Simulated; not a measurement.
# LiBC3: a trial structure relaxed

Where does LiBC3 go from the start given, tetragonal perovskite type (P4mm, No. 99)?

Computed with an electronic-structure code (DFT PBE, scalar-relativistic, plane waves, PAW, unless a step's input says otherwise).

3 further runs of the same task are left out: 3 set aside as unsound or not needed. Runs told in other sessions of the task aren't counted.

### Step 1. The system as given

Symmetry: P4mm, No. 99, tetragonal system. Conventional cell: a = 3.273 Å, b = 3.273 Å, c = 3.314 Å, α = 90.00°, β = 90.00°, γ = 90.00°. Around Li (site symmetry 4mm) lie 12 C at 2.29 to 2.36 Å. B (site symmetry 4mm) is surrounded by 5 C at 1.52 to 1.64 Å. C (site symmetry 2mm) has 2 B at 1.64 Å and 4 Li at 2.29 to 2.36 Å and 8 C at 2.31 to 2.35 Å in its first shell of neighbours.

As a file:

```cif
data_structure
_symmetry_space_group_name_H-M 'P 1'
_symmetry_Int_Tables_number 1
_cell_length_a 3.2729
_cell_length_b 3.2729
_cell_length_c 3.3139
_cell_angle_alpha 90.000
_cell_angle_beta 90.000
_cell_angle_gamma 90.000
_cell_volume 35.50
loop_
_atom_site_label
_atom_site_type_symbol
_atom_site_fract_x
_atom_site_fract_y
_atom_site_fract_z
_atom_site_occupancy
Li1 Li 0.00000 0.00000 0.00000 1
B1 B 0.50000 0.50000 0.51500 1
C1 C 0.50000 0.50000 0.97500 1
C2 C 0.00000 0.50000 0.48500 1
C3 C 0.50000 0.00000 0.48500 1
```

### Step 2. Quick check of gap, pressure and forces

input.yaml

```yaml
crystal:
  lattice:
    - [3.2729309864, 0.0, 0.0]
    - [0.0, 3.2729309864, 0.0]
    - [0.0, 0.0, 3.3139451591]
  atoms:
    - { symbol: Li, position: [0.0, 0.0, 0.0] }
    - { symbol: B, position: [0.5, 0.5, 0.515] }
    - { symbol: C, position: [0.5, 0.5, 0.975] }
    - { symbol: C, position: [0.0, 0.5, 0.485] }
    - { symbol: C, position: [0.5, 0.0, 0.485] }
basis:
  ecutwfc: 420
kpoints:
  mp_grid: { grid: [6, 6, 6] }
hamiltonian:
  xc: pbe
scf:
  occupations: { method: gaussian, width: 0.1 }
  lower_state_search: "off"
output:
  forces: true
  stress: true
  eigenvalues: true
```

Command:

```bash
> dft run input.yaml --threads 1 --pin off --max-ram 2560MiB --backend cpu --events-out ev --progress --plain --runs-dir out
```

The program printed (excerpt; [...] marks lines left out):

```text
Warning: RAYON_NUM_THREADS=1 ignored (pool sized by the plan → 1); use --threads N
[...]
Pseudopotentials: kind: paw
Pseudopotential: Li, paw, valence charge 3, recommended cutoff 420 eV (normal), Li.paw
Pseudopotential: B, paw, valence charge 3, recommended cutoff 420 eV (normal), B.paw
Pseudopotential: C, paw, valence charge 4, recommended cutoff 420 eV (normal), C.paw
Functional definition: PBE
[...]
Crystal: 5 atoms, lattice volume = 35.499 Å³
Basis set: ecut = 420 eV, 723 PW (Γ), exchange–correlation on 48×48×48 points (8 copies of the dense FFT grid, shifted against one another)
Bands: 14, of which v1, the nominal top of the filled ones, is band 9 counted from 1 (8 counted from 0)
Symmetry: 8 space group operations
[...]
Entropy (-TS):   -0.009554 eV (-1.911 meV/atom)
Fermi energy:    9.456539 eV
[...]
--- Forces (eV/Å), atoms counted from 1 ---
  atom   1  Li    -0.00000000     0.00000000    -0.00615025
  atom   2  B      0.00000000     0.00000000    -1.59911375
  atom   3  C     -0.00000000     0.00000000     2.36805588
  atom   4  C     -0.00000000     0.00000000    -0.38142526
  atom   5  C      0.00000000     0.00000000    -0.38142526
[...]
--- Stress (GPa, compression-positive) ---
       21.831547       0.000000       0.000000
        0.000000      21.831547       0.000000
        0.000000       0.000000      27.999592
  P = ⅓ Tr σ = 23.8876 GPa (238.876 kbar)
--- Band table (eV; the first three rows and the last of 40) ---
  k-point 0: bands = ["-36.2168", "-8.3318", "0.8208", "1.1024", "1.1024", "2.6509", "2.7120", "11.1106", "11.1106", "11.1162", "11.3501", "11.4099", "11.4099", "12.1935"]
[...]
```

Run time: 2.2 s. Hardware: 1 thread of Arm Neoverse V1, shared host; peak memory 0.31 GiB.

Read-out: pressure 23.9 GPa, largest force 2.37 eV/Å, gap on this mesh none (metal). Stress or forces are large, so a loose relaxation on a coarse mesh comes first.

### Step 3. Rough relaxation on the coarse mesh

Changes to input.yaml since step 2:

```diff
@@ -24 +24,6 @@
   eigenvalues: true
+relax:
+  adjacent_minimum: "off"
+  f_tol: 0.04
+  max_steps: 70
+  cell: { stress_tol: 0.4 }
```

Command:

```bash
> dft run input.yaml --threads 1 --pin off --max-ram 2560MiB --backend cpu --events-out ev --progress --plain --runs-dir out
```

The program printed:

```text
Warning: RAYON_NUM_THREADS=1 ignored (pool sized by the plan → 1); use --threads N
Engine: dft, aarch64-unknown-linux-gnu
[... 5 set-up lines as earlier in the session ...]
  parameter kappa = 0.804
  parameter beta = 0.06672455060314922
  exchange = pbe_x(kappa = kappa, mu = beta*pi^2/3)
  correlation = pbe_c(beta = beta)
Crystal: 5 atoms, lattice volume = 35.499 Å³
Basis set: ecut = 420 eV, 723 PW (Γ), exchange–correlation on 48×48×48 points (8 copies of the dense FFT grid, shifted against one another)
Bands: 14, of which v1, the nominal top of the filled ones, is band 9 counted from 1 (8 counted from 0)
[... 1 set-up line as earlier in the session ...]
Space group: P4mm (ITA 99), of the structure as read, at distance tolerance 3.3e-5 Å
k-points: 40 of 216 (time reversal used)
Non-local potential: Li, projectors of the file, l = 0: 3, l = 1: 2, l = 2: 1
Non-local potential: B, projectors of the file, l = 0: 2, l = 1: 2, l = 2: 1
Non-local potential: C, projectors of the file, l = 0: 2, l = 1: 2, l = 2: 1
PAW form: soft (Blöchl's): semilocal exchange-correlation on the pseudo side does not see the compensation charge
PAW one-centre angular grid: Li, 110 points (default); XC on 64 Gauss nodes
PAW one-centre angular grid: B, 110 points (default); XC on 64 Gauss nodes
PAW one-centre angular grid: C, 110 points (default); XC on 64 Gauss nodes
Initial density: superposition of atomic densities (neutral atoms: chi_scale 0, normalization atom), corrected by the library's trained network
Initial wavefunctions: pseudopotential atomic-orbital guess
Functional: x = pbe(κ = 0.804, μ = 0.2195149727645171), c = pbe(β = 0.06672455060314922)
SCF iter   1: F=—  HF=-1102.571564 eV  |F-HF|=—  |Δ(HF+E_count)|=         —  Δρ=8.15e-3  dr2=2.51e-2  ethr=1.77e-3  ⟨swp⟩=5.9  Hψ=2850  notcnv=0
preconditioner: auto → none  [metal: Δε(μ)=0.007 eV  Ē_g=10.381 eV  σ=0.100 eV  W_gap=0.04  n_scr=6 (ndim 8)  ℏωp=24.9 eV  f_vac=0.000  D(μ)=2.00/eV (n_scr^D=18)  sad-step TF]
SCF iter   2: F=—  HF=-1102.567713 eV  |F-HF|=—  |Δ(HF+E_count)|=   3.85e-3  Δρ=4.90e-3  dr2=1.09e-2  ethr=1.40e-4  ⟨swp⟩=1.0  Hψ=880  notcnv=0
SCF iter   3: F=—  HF=-1102.564975 eV  |F-HF|=—  |Δ(HF+E_count)|=   2.74e-3  Δρ=7.64e-4  dr2=1.27e-4  ethr=6.06e-5  ⟨swp⟩=2.5  Hψ=835  notcnv=0
SCF iter   4: F=—  HF=-1102.564962 eV  |F-HF|=—  |Δ(HF+E_count)|=   1.22e-5  Δρ=2.06e-4  dr2=1.49e-5  ethr=7.08e-7  ⟨swp⟩=2.5  Hψ=819  notcnv=0
SCF iter   5: F=—  HF=-1102.564934 eV  |F-HF|=—  |Δ(HF+E_count)|=   2.86e-5  Δρ=6.61e-5  dr2=1.77e-6  ethr=8.26e-8  ⟨swp⟩=2.0  Hψ=757  notcnv=0
SCF iter   6: F=-1102.564933 eV  HF=-1102.564933 eV  |F-HF|=2.49e-8  |Δ(HF+E_count)|=   4.65e-7  Δρ=1.71e-5  dr2=4.00e-8  ethr=5.56e-10  ⟨swp⟩=4.8  Hψ=2573  notcnv=0
SCF 1 converged in 6 iterations: F = -1102.564933 eV  dr2 = 4.00e-8
relax step   1: F+E_penalty+E_count = -1102.56493333 eV  Δ(F+E_penalty+E_count) = +0.000e0 eV  max|allowed force component| = 2.368e0 eV/Å  Δτ_max = 0.0000 Å  P = +23.888 GPa  Ω = 35.499 Å³  (6 SCF iters, dr2 threshold 1.00e-7 eV, accepted)
Crystal: 5 atoms, lattice volume = 37.604 Å³
Basis set: ecut = 420 eV, 739 PW (Γ), exchange–correlation on 48×48×48 points (8 copies of the dense FFT grid, shifted against one another)
Initial density: handed on by an earlier stage of this run
Initial wavefunctions: those handed on with the density
iter 1 solved again at ethr=2.36e-4 eV; its pass at ethr=3.10e-3 eV (dr2=4.26e-2 eV) is discarded
SCF iter   1: F=—  HF=-1102.850731 eV  |F-HF|=—  |Δ(HF+E_count)|=         —  Δρ=9.15e-3  dr2=4.27e-2  ethr=2.36e-4  ⟨swp⟩=1.0  Hψ=3869  notcnv=0
preconditioner: auto → none  [metal: Δε(μ)=0.076 eV  Ē_g=9.963 eV  σ=0.100 eV  W_gap=0.40  n_scr=6 (ndim 8)  ℏωp=24.2 eV  f_vac=0.000  D(μ)=1.64/eV (n_scr^D=18)]
SCF iter   2: F=—  HF=-1102.835208 eV  |F-HF|=—  |Δ(HF+E_count)|=   1.55e-2  Δρ=2.44e-3  dr2=2.46e-3  ethr=2.36e-4  ⟨swp⟩=2.6  Hψ=942  notcnv=0
SCF iter   3: F=—  HF=-1102.834370 eV  |F-HF|=—  |Δ(HF+E_count)|=   8.38e-4  Δρ=4.61e-4  dr2=5.96e-5  ethr=1.37e-5  ⟨swp⟩=2.2  Hψ=860  notcnv=0
SCF iter   4: F=—  HF=-1102.834328 eV  |F-HF|=—  |Δ(HF+E_count)|=   4.19e-5  Δρ=1.92e-4  dr2=5.34e-6  ethr=3.31e-7  ⟨swp⟩=2.1  Hψ=789  notcnv=0
iter 5 did not close the SCF: its close was put off for the readings that it lacked (scf_convergence_deferred on its scf_iter line)
SCF iter   5: F=-1102.834329 eV  HF=-1102.834329 eV  |F-HF|=6.64e-8  |Δ(HF+E_count)|=   1.06e-6  Δρ=2.97e-5  dr2=1.67e-7  ethr=2.96e-8  ⟨swp⟩=2.2  Hψ=913  notcnv=0
SCF iter   6: F=-1102.834329 eV  HF=-1102.834329 eV  |F-HF|=1.77e-9  |Δ(HF+E_count)|=   7.93e-8  Δρ=3.41e-6  dr2=2.21e-9  ethr=9.26e-10  ⟨swp⟩=2.2  Hψ=2086  notcnv=0
the search or the solves at the SCF's close seem to have found levels that the self-consistency loop had missed (the run counts 1). By its estimate they hold under 1e-12 electrons; where the run keeps them, the occupations were computed again with them
SCF 2 converged in 6 iterations: F = -1102.834329 eV  dr2 = 2.21e-9
relax step   2: F+E_penalty+E_count = -1102.83432928 eV  Δ(F+E_penalty+E_count) = -2.694e-1 eV  max|allowed force component| = 1.605e0 eV/Å  Δτ_max = 0.0211 Å  P = +10.580 GPa  Ω = 37.604 Å³  energy of the carried Pulay correction = -6.751e-3 eV  (6 SCF iters, dr2 threshold 5.00e-7 eV, accepted)
Crystal: 5 atoms, lattice volume = 39.714 Å³
Basis set: ecut = 420 eV, 755 PW (Γ), exchange–correlation on 48×48×48 points (8 copies of the dense FFT grid, shifted against one another)
iter 1 solved again at ethr=2.53e-4 eV; its pass at ethr=3.10e-3 eV (dr2=4.55e-2 eV) is discarded
SCF iter   1: F=—  HF=-1103.033087 eV  |F-HF|=—  |Δ(HF+E_count)|=         —  Δρ=1.05e-2  dr2=4.54e-2  ethr=2.53e-4  ⟨swp⟩=1.0  Hψ=3988  notcnv=0
preconditioner: auto → none  [metal: Δε(μ)=0.028 eV  Ē_g=9.657 eV  σ=0.100 eV  W_gap=0.16  n_scr=6 (ndim 8)  ℏωp=23.6 eV  f_vac=0.000  D(μ)=2.24/eV (n_scr^D=26)]
SCF iter   2: F=—  HF=-1103.018744 eV  |F-HF|=—  |Δ(HF+E_count)|=   1.43e-2  Δρ=3.67e-3  dr2=3.40e-3  ethr=2.52e-4  ⟨swp⟩=2.7  Hψ=923  notcnv=0
SCF iter   3: F=—  HF=-1103.018178 eV  |F-HF|=—  |Δ(HF+E_count)|=   5.67e-4  Δρ=7.91e-4  dr2=1.24e-4  ethr=1.89e-5  ⟨swp⟩=2.6  Hψ=892  notcnv=0
SCF iter   4: F=—  HF=-1103.018201 eV  |F-HF|=—  |Δ(HF+E_count)|=   2.38e-5  Δρ=2.74e-4  dr2=1.65e-5  ethr=6.90e-7  ⟨swp⟩=2.2  Hψ=800  notcnv=0
iter 5 did not close the SCF: its close was put off for the readings that it lacked (scf_convergence_deferred on its scf_iter line)
SCF iter   5: F=-1103.018203 eV  HF=-1103.018203 eV  |F-HF|=1.25e-8  |Δ(HF+E_count)|=   1.29e-6  Δρ=3.29e-5  dr2=3.16e-7  ethr=9.18e-8  ⟨swp⟩=2.1  Hψ=743  notcnv=0
SCF iter   6: F=-1103.018203 eV  HF=-1103.018203 eV  |F-HF|=3.09e-9  |Δ(HF+E_count)|=   7.92e-8  Δρ=7.60e-6  dr2=1.20e-8  ethr=1.75e-9  ⟨swp⟩=2.8  Hψ=2290  notcnv=0
the search or the solves at the SCF's close seem to have found levels that the self-consistency loop had missed (the run counts 1). By its estimate they hold under 1e-12 electrons; where the run keeps them, the occupations were computed again with them
SCF 3 converged in 6 iterations: F = -1103.018203 eV  dr2 = 1.20e-8
relax step   3: F+E_penalty+E_count = -1103.01820268 eV  Δ(F+E_penalty+E_count) = -1.839e-1 eV  max|allowed force component| = 1.122e0 eV/Å  Δτ_max = 0.0647 Å  P = -0.877 GPa  Ω = 39.714 Å³  energy of the carried Pulay correction = -1.314e-2 eV  (6 SCF iters, dr2 threshold 5.00e-7 eV, accepted)
[... from here on, the SCF cycles and remarks between the steps are left out ...]
relax step   4: F+E_penalty+E_count = -1103.29577273 eV  Δ(F+E_penalty+E_count) = -2.776e-1 eV  max|allowed force component| = 1.610e0 eV/Å  Δτ_max = 0.1955 Å  P = -14.342 GPa  Ω = 42.454 Å³  energy of the carried Pulay correction = -2.092e-2 eV  (6 SCF iters, dr2 threshold 5.00e-7 eV, accepted)
relax step   5: F+E_penalty+E_count = -1103.53485034 eV  Δ(F+E_penalty+E_count) = -2.391e-1 eV  max|allowed force component| = 1.226e0 eV/Å  Δτ_max = 0.1990 Å  P = -19.539 GPa  Ω = 42.955 Å³  energy of the carried Pulay correction = -2.229e-2 eV  (6 SCF iters, dr2 threshold 5.00e-7 eV, accepted)
relax step   6: F+E_penalty+E_count = -1103.81955671 eV  Δ(F+E_penalty+E_count) = -2.847e-1 eV  max|allowed force component| = 1.439e0 eV/Å  Δτ_max = 0.0807 Å  P = -14.393 GPa  Ω = 40.452 Å³  energy of the carried Pulay correction = -1.529e-2 eV  (6 SCF iters, dr2 threshold 5.00e-7 eV, accepted)
relax step   7: F+E_penalty+E_count = -1104.20193330 eV  Δ(F+E_penalty+E_count) = -3.824e-1 eV  max|allowed force component| = 2.124e0 eV/Å  Δτ_max = 0.0488 Å  P = +2.803 GPa  Ω = 35.134 Å³  energy of the carried Pulay correction = +1.213e-3 eV  (6 SCF iters, dr2 threshold 5.00e-7 eV, accepted)
relax step   8: F+E_penalty+E_count = -1104.51949845 eV  Δ(F+E_penalty+E_count) = -3.176e-1 eV  max|allowed force component| = 1.283e0 eV/Å  Δτ_max = 0.1339 Å  P = +6.626 GPa  Ω = 33.683 Å³  energy of the carried Pulay correction = +6.156e-3 eV  (6 SCF iters, dr2 threshold 5.00e-7 eV, accepted)
relax step   9: F+E_penalty+E_count = -1104.60531273 eV  Δ(F+E_penalty+E_count) = -8.581e-2 eV  max|allowed force component| = 1.405e-1 eV/Å  Δτ_max = 0.0438 Å  P = -1.469 GPa  Ω = 35.112 Å³  energy of the carried Pulay correction = +1.285e-3 eV  (6 SCF iters, dr2 threshold 5.00e-7 eV, accepted)
relax step  10: F+E_penalty+E_count = -1104.60856147 eV  Δ(F+E_penalty+E_count) = -3.249e-3 eV  max|allowed force component| = 2.802e-2 eV/Å  Δτ_max = 0.0056 Å  P = -0.187 GPa  Ω = 34.918 Å³  energy of the carried Pulay correction = +1.934e-3 eV  (6 SCF iters, dr2 threshold 5.00e-7 eV, accepted)
Initial wavefunctions: pseudopotential atomic-orbital guess (no wavefunctions were taken with the density)
iter 1 solved again at ethr=7.64e-8 eV; its pass at ethr=3.10e-3 eV (dr2=1.38e-5 eV) is discarded
SCF iter   1: F=—  HF=-1104.606889 eV  |F-HF|=—  |Δ(HF+E_count)|=         —  Δρ=1.02e-4  dr2=4.78e-7  ethr=7.64e-8  ⟨swp⟩=2.8  Hψ=4210  notcnv=0
preconditioner: auto → none  [metal: Δε(μ)=0.084 eV  Ē_g=11.851 eV  σ=0.100 eV  W_gap=0.44  n_scr=6 (ndim 8)  ℏωp=25.1 eV  f_vac=0.000  D(μ)=0.81/eV (n_scr^D=6)]
SCF iter   2: F=—  HF=-1104.606893 eV  |F-HF|=—  |Δ(HF+E_count)|=   3.54e-6  Δρ=5.08e-5  dr2=1.02e-7  ethr=2.66e-9  ⟨swp⟩=2.9  Hψ=931  notcnv=0
iter 3 did not close the SCF: its close was put off for the readings that it lacked (scf_convergence_deferred on its scf_iter line)
SCF iter   3: F=-1104.606893 eV  HF=-1104.606893 eV  |F-HF|=3.44e-9  |Δ(HF+E_count)|=   4.17e-7  Δρ=5.01e-6  dr2=1.88e-9  ethr=5.67e-10  ⟨swp⟩=2.1  Hψ=858  notcnv=0
iter 4 did not close the SCF: its close was put off for the readings that it lacked (scf_convergence_deferred on its scf_iter line)
SCF iter   4: F=-1104.606893 eV  HF=-1104.606893 eV  |F-HF|=4.02e-11  |Δ(HF+E_count)|=   4.01e-9  Δρ=5.56e-7  dr2=2.76e-11  ethr=1.04e-11  ⟨swp⟩=2.0  Hψ=867  notcnv=0
iter 5 did not close the SCF: its close was put off for the readings that it lacked (scf_convergence_deferred on its scf_iter line)
SCF iter   5: F=-1104.606893 eV  HF=-1104.606893 eV  |F-HF|=9.09e-13  |Δ(HF+E_count)|=  4.25e-11  Δρ=8.37e-8  dr2=7.94e-13  ethr=1.00e-12  ⟨swp⟩=1.0  Hψ=560  notcnv=0
SCF iter   6: F=-1104.606893 eV  HF=-1104.606893 eV  |F-HF|=0.00e0  |Δ(HF+E_count)|=  1.36e-12  Δρ=1.23e-8  dr2=2.53e-14  ethr=1.00e-12  ⟨swp⟩=1.2  Hψ=1292  notcnv=0
SCF 11 converged in 6 iterations: F = -1104.606893 eV  dr2 = 2.53e-14
relax step  11: F+E_penalty+E_count = -1104.60689310 eV  Δ(F+E_penalty+E_count) = +1.668e-3 eV  max|allowed force component| = 2.909e-2 eV/Å  Δτ_max = 0.0000 Å  P = -0.295 GPa  Ω = 34.918 Å³  stress off target by 3.51e-1 GPa  SCF on the basis re-selected at this cell (its energy is not comparable with the rows above)  (6 SCF iters)
basis re-selected at this cell: Δ(F+E_penalty+E_count) = +1.668e-3 eV, ΔP = -0.108 GPa vs the last step (what re-selecting the basis moved, of the pressure what is left beyond the Pulay correction that the steps carried, after the strain that the cell walked since its last selection, with what the two solves' SCF thresholds leave and, on support functions, any second-order correction that the steps lacked; it is no measure of the basis error at this ecutwfc). This SCF's stress stands 3.51e-1 GPa from its target on what of the cell is left free (relax.cell.stress_tol is 4.00e-1 GPa) and its largest allowed force component is 2.91e-2 eV/Å (relax.f_tol is 4.00e-2 eV/Å): within both
SCF converged after 6 iterations
Free energy (F): -1104.606893 eV
Harris-Foulkes:  -1104.606893 eV  (|F-HF|=0.00e0)
Internal energy: -1104.602821 eV  (E = F + TS)
E sigma→0 (E₀):  -1104.604857 eV
Entropy (-TS):   -0.004072 eV (-0.814 meV/atom)
Fermi energy:    10.108291 eV
--- Per-component energies (eV) ---
  E_band       = -35.203309
  E_kinetic    = 326.624233
  E_local      = -314.601229  (includes V_loc(G=0)·N_el)
  E_nonlocal   = 60.301842
  E_hartree    = 76.404883
  E_xc         = -185.738410
  E_vxc        = -229.081859  (∫ρ·V_xc dr)
  E_paw        = -394.035420  (= ΣΔE_a)
  E_vpaw       = -31.256090  (= ΣTr[D̂ρ^β])
  E_aug_tail   = 0.000027  (compensation charges beyond the density's cutoff)
  E_ewald      = -673.558747
  E_smearing   = -0.004072  (= −TS)
  E_closure    = -0.000000  (closes the sum)
  Σ components = -1104.606893   (vs F -1104.606893, Δ=0.00e0)
--- Forces (eV/Å), atoms counted from 1 ---
  atom   1  Li    -0.00000000     0.00000000    -0.02562719
  atom   2  B     -0.00000000     0.00000000     0.02909381
  atom   3  C      0.00000000     0.00000000    -0.00342919
  atom   4  C     -0.00000000    -0.00000000    -0.00001857
  atom   5  C      0.00000000     0.00000000    -0.00001857
  max |Σ_I F_I| component: 2.85e-7 eV/Å
--- Stress (GPa, compression-positive) ---
       -0.266388       0.000000       0.000000
        0.000000      -0.266388       0.000000
        0.000000       0.000000      -0.351376
  P = ⅓ Tr σ = -0.2947 GPa (-2.947 kbar)
--- Band table (eV; the first three rows and the last of 40) ---
  k-point 0: bands = ["-35.7177", "-8.8203", "1.3124", "1.4037", "1.4037", "3.0937", "3.7566", "7.4639", "11.2597", "11.6238", "11.6238", "14.1191", "14.1191", "17.1784"]
  k-point 1: bands = ["-35.7165", "-8.6414", "-0.3067", "1.6395", "1.6395", "3.2396", "5.5131", "7.5046", "10.7198", "11.3456", "11.3456", "12.4840", "12.4840", "18.6737"]
  k-point 2: bands = ["-35.7141", "-8.2105", "-2.1525", "2.2136", "2.2136", "3.5749", "7.0110", "8.1808", "9.4774", "9.4774", "9.7109", "12.2410", "12.2410", "18.7289"]
  k-point 39: bands = ["-35.7043", "-5.2655", "-1.8552", "-1.8552", "-0.4577", "3.0161", "3.0161", "3.7059", "13.3225", "15.2068", "15.9809", "16.4077", "16.7407", "16.7407"]
--- Relaxed structure (10 steps of the walk, 10 accepted, 1 SCFs on fresh bases) ---
  F+E_penalty+E_count = -1104.60689310 eV   max|allowed force component| = 2.909e-2 eV/Å   (the final SCF, on the basis selected at the relaxed cell)
  cell:  # Å, volume = 34.9182 Å³
    - [3.2715715700698857, 7.6718067366083665e-34, 3.682467233572016e-32]
    - [7.6718067366083665e-34, 3.2715715700698857, 0.0]
    - [3.7286134394368516e-32, 0.0, 3.262413753984436]
  atoms:
    - { symbol: Li, position: [-5.251844547007305e-34, 0.0, -0.11650847388556848] }
    - { symbol: B, position: [0.5, 0.5, 0.6536736298492862] }
    - { symbol: C, position: [0.5, 0.5, 1.1395084045797934] }
    - { symbol: C, position: [1.1518751485452987e-33, 0.5, 0.3916632197282444] }
    - { symbol: C, position: [0.5, 1.046754780978933e-66, 0.3916632197282444] }
```

Run time: 30 s. Hardware: 1 thread of Arm Neoverse V1, shared host; peak memory 0.33 GiB.

The steps of the relaxation:

```csv
step,energy from step 1 (eV/cell),largest force component (eV/Å),pressure (GPa),volume (Å³)
1,0.0000,2.3681,23.89,35.50
2,-0.2694,1.6048,10.58,37.60
3,-0.4533,1.1217,-0.88,39.71
4,-0.7308,1.6105,-14.34,42.45
5,-0.9699,1.2256,-19.54,42.96
6,-1.2546,1.4386,-14.39,40.45
7,-1.6370,2.1242,2.80,35.13
8,-1.9546,1.2832,6.63,33.68
9,-2.0404,0.1405,-1.47,35.11
10,-2.0436,0.0280,-0.19,34.92
11,-2.0420,0.0291,-0.29,34.92
```

Step 1 is the start. Step 11 repeats the geometry before it on a plane-wave basis chosen anew for that cell, so its energy need not be comparable with the rows above.

|  | before | after | change |
| --- | --- | --- | --- |
| a (Å) | 3.273 | 3.272 | 0.0 % |
| b (Å) | 3.273 | 3.272 | 0.0 % |
| c (Å) | 3.314 | 3.262 | -1.6 % |
| volume (Å³/atom) | 7.10 | 6.98 | -1.6 % |
| shortest distance (Å) | 1.524 | 1.585 | +4.0 % |
| space group (0.01 Å) | P4mm | P4mm | same |

The run keeps the 8 symmetry operations of the start, so it could not have lowered the symmetry.

(Part 1 of 4 ends here.)
